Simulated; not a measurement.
# CsB: one candidate of a structure search

Aim: relax a trial structure of CsB and see where it ends.

Method: DFT PBE, scalar-relativistic, plane waves, PAW.

1 further run of the same task is left out (it didn't finish).

## 1. The system as given

The structure is cubic, space group Pm-3m (No. 221). Conventional cell: a = 3.950 Å, b = 3.950 Å, c = 3.950 Å, α = 90.00°, β = 90.00°, γ = 90.00°. Cs (site symmetry m-3m) is surrounded by 8 B at 3.42 Å. B (site symmetry m-3m) is surrounded by 8 Cs at 3.42 Å.

As a file:

```
CELL_PARAMETERS angstrom
3.94969 0.00000 0.00000
0.00000 3.94969 0.00000
0.00000 0.00000 3.94969
ATOMIC_POSITIONS crystal
Cs 0.50000 0.50000 0.50000
B 0.00000 0.00000 0.00000
```

A structure generator made this guess: species swapped into a database cell of YAu (Pm-3m, No. 221), with Cs on the Y sites and B on the Au sites. Lengths come from tabulated atomic sizes and are only a guess.

## 2. A first look at the guess

The input, input.yaml:

```yaml
crystal:
  lattice:
    - [3.9496897, 0.0, 0.0]
    - [0.0, 3.9496897, 0.0]
    - [0.0, 0.0, 3.9496897]
  atoms:
    - { symbol: Cs, position: [0.5, 0.5, 0.5] }
    - { symbol: B, position: [0.0, 0.0, 0.0] }
basis:
  ecutwfc: 420
kpoints:
  mp_grid: { grid: [4, 4, 4] }
hamiltonian:
  xc: pbe
scf:
  occupations: { method: gaussian, width: 0.1 }
  lower_state_search: "off"
output:
  forces: true
  stress: true
  eigenvalues: true
```

Started as:

```bash
> dft run input.yaml --threads 1 --pin off --max-ram 2048MiB --backend cpu --events-out ev --progress --plain --runs-dir out
```

Standard output, shortened:

```text
[...]
SCF converged after 6 iterations
Free energy (F): -5822.622223 eV
[...]
E sigma→0 (E₀):  -5822.616858 eV
Entropy (-TS):   -0.010730 eV (-5.365 meV/atom)
Fermi energy:    5.530393 eV
[...]
--- Forces (eV/Å), atoms counted from 1 ---
  atom   1  Cs    -0.00000000     0.00000000    -0.00000000
  atom   2  B     -0.00000000     0.00000000     0.00000000
[...]
--- Stress (GPa, compression-positive) ---
        0.390746       0.000000       0.000000
        0.000000       0.390746       0.000000
        0.000000       0.000000       0.390746
  P = ⅓ Tr σ = 0.3907 GPa (3.907 kbar)
--- Band table (eV; the first three rows and the last of 10) ---
  k-point 0: bands = ["-16.3136", "-2.6542", "-2.6542", "-2.6542", "-0.3830", "7.2369", "7.2369", "7.2369", "8.1878", "8.1878"]
[...]
```

Wall time 0.66 s (1 thread of Arm Neoverse V2, shared host); peak memory 0.27 GiB.

The probe gives pressure 0.4 GPa, largest force 0.00 eV/Å, gap on this mesh none (metal). The relaxation goes to the converged mesh at once.

## 3. Full relaxation

input.yaml, as its differences from that of step 2:

```diff
@@ -11,3 +11,3 @@
 kpoints:
-  mp_grid: { grid: [4, 4, 4] }
+  mp_grid: { grid: [14, 14, 14] }
 hamiltonian:
@@ -16,3 +16,2 @@
   occupations: { method: gaussian, width: 0.1 }
-  lower_state_search: "off"
 output:
@@ -21 +20,6 @@
   eigenvalues: true
+relax:
+  adjacent_minimum: "off"
+  f_tol: 0.01
+  max_steps: 80
+  cell: { stress_tol: 0.05 }
```

Started as:

```bash
> dft run input.yaml --threads 1 --pin off --max-ram 2048MiB --backend cpu --events-out ev --progress --plain --runs-dir out
```

Standard output, shortened:

```text
Warning: RAYON_NUM_THREADS=1 ignored (pool sized by the plan → 1); use --threads N
[...]
Pseudopotentials: kind: paw
Pseudopotential: Cs, paw, valence charge 9, recommended cutoff 420 eV (normal), Cs.paw
Pseudopotential: B, paw, valence charge 3, recommended cutoff 420 eV (normal), B.paw
Functional definition: PBE
[...]
Crystal: 2 atoms, lattice volume = 61.615 Å³
Basis set: ecut = 420 eV, 1213 PW (Γ), exchange–correlation on 54×54×54 points (8 copies of the dense FFT grid, shifted against one another)
Bands: 10, of which v1, the nominal top of the filled ones, is band 6 counted from 1 (5 counted from 0)
Symmetry: 48 space group operations
Space group: Pm-3m (ITA 221), of the structure as read, at distance tolerance 3.9e-5 Å
k-points: 120 of 2744
[...]
SCF iter   1: F=—  HF=-5822.642562 eV  |F-HF|=—  |Δ(HF+E_count)|=         —  Δρ=1.37e-3  dr2=2.41e-3  ethr=1.77e-3  ⟨swp⟩=6.8  Hψ=8704  notcnv=0
[...]
--- Stress (GPa, compression-positive) ---
        0.025585       0.000000       0.000000
       -0.000000       0.025585      -0.000000
        0.000000      -0.000000       0.025585
  P = ⅓ Tr σ = 0.0256 GPa (0.256 kbar)
--- Band table (eV; the first three rows and the last of 120) ---
  k-point 0: bands = ["-16.6654", "-3.0552", "-3.0552", "-3.0552", "-0.6763", "6.8320", "6.8320", "6.8320", "7.8786", "7.8786"]
[...]
--- Relaxed structure (3 steps of the walk, 3 accepted, 1 SCFs on fresh bases) ---
  F+E_penalty+E_count = -5822.64730282 eV   max|allowed force component| = 6.179e-30 eV/Å   (the final SCF, on the basis selected at the relaxed cell)
  cell:  # Å, volume = 64.2077 Å³
    - [4.00432202830191, 1.0918618460757844e-33, 1.0271626370065257e-33]
    - [1.0918618460757844e-33, 4.00432202830191, -6.419766481290786e-35]
    - [5.135813185032629e-34, -6.419766481290786e-35, 4.00432202830191]
  atoms:
    - { symbol: Cs, position: [0.5000000000000001, 0.5000000000000001, 0.5000000000000001] }
    - { symbol: B, position: [-2.412680892218314e-36, 5.07932819601112e-37, 2.5396640971185926e-37] }
```

Wall time 18 s (1 thread of Arm Neoverse V2, shared host); peak memory 0.38 GiB.

The steps of the relaxation:

```
step  energy from step 1 (eV/cell)  largest force component (eV/Å)  pressure (GPa)  volume (Å³)
   1                        0.0000                          0.0000            0.59        61.62
   2                       -0.0036                          0.0000            0.26        63.04
   3                       -0.0044                          0.0000            0.02        64.21
   4                       -0.0048                          0.0000            0.03        64.21
```

Step 1 is the start. Step 4 repeats the geometry before it on a plane-wave basis chosen anew for that cell, so its energy need not be comparable with the rows above.

|  | before | after | change |
| --- | --- | --- | --- |
| a (Å) | 3.950 | 4.004 | +1.4 % |
| b (Å) | 3.950 | 4.004 | +1.4 % |
| c (Å) | 3.950 | 4.004 | +1.4 % |
| volume (Å³/atom) | 30.81 | 32.10 | +4.2 % |
| shortest distance (Å) | 3.421 | 3.468 | +1.4 % |
| space group (0.01 Å) | Pm-3m | Pm-3m | same |

The run keeps the 48 symmetry operations of the start, so it could not have lowered the symmetry.

## 4. Outcome

| quantity | value |
| --- | --- |
| symmetry at the end (tolerance 0.05 Å) | space group Pm-3m (No. 221) |
| conventional cell | a = 4.004 Å, b = 4.004 Å, c = 4.004 Å, α = 90.00°, β = 90.00°, γ = 90.00° |
| volume | 32.10 Å³/atom |
| energy over the elements | +2.02 eV/atom |
| gap on the mesh | none (metal) |

The space group Pm-3m (No. 221) is kept, and the volume per atom grows by 4.2 % from the first guess. The formation energy is positive, so the separate elements lie lower. No finished test with a distortion of lower symmetry is shown, so the end may be a saddle point.
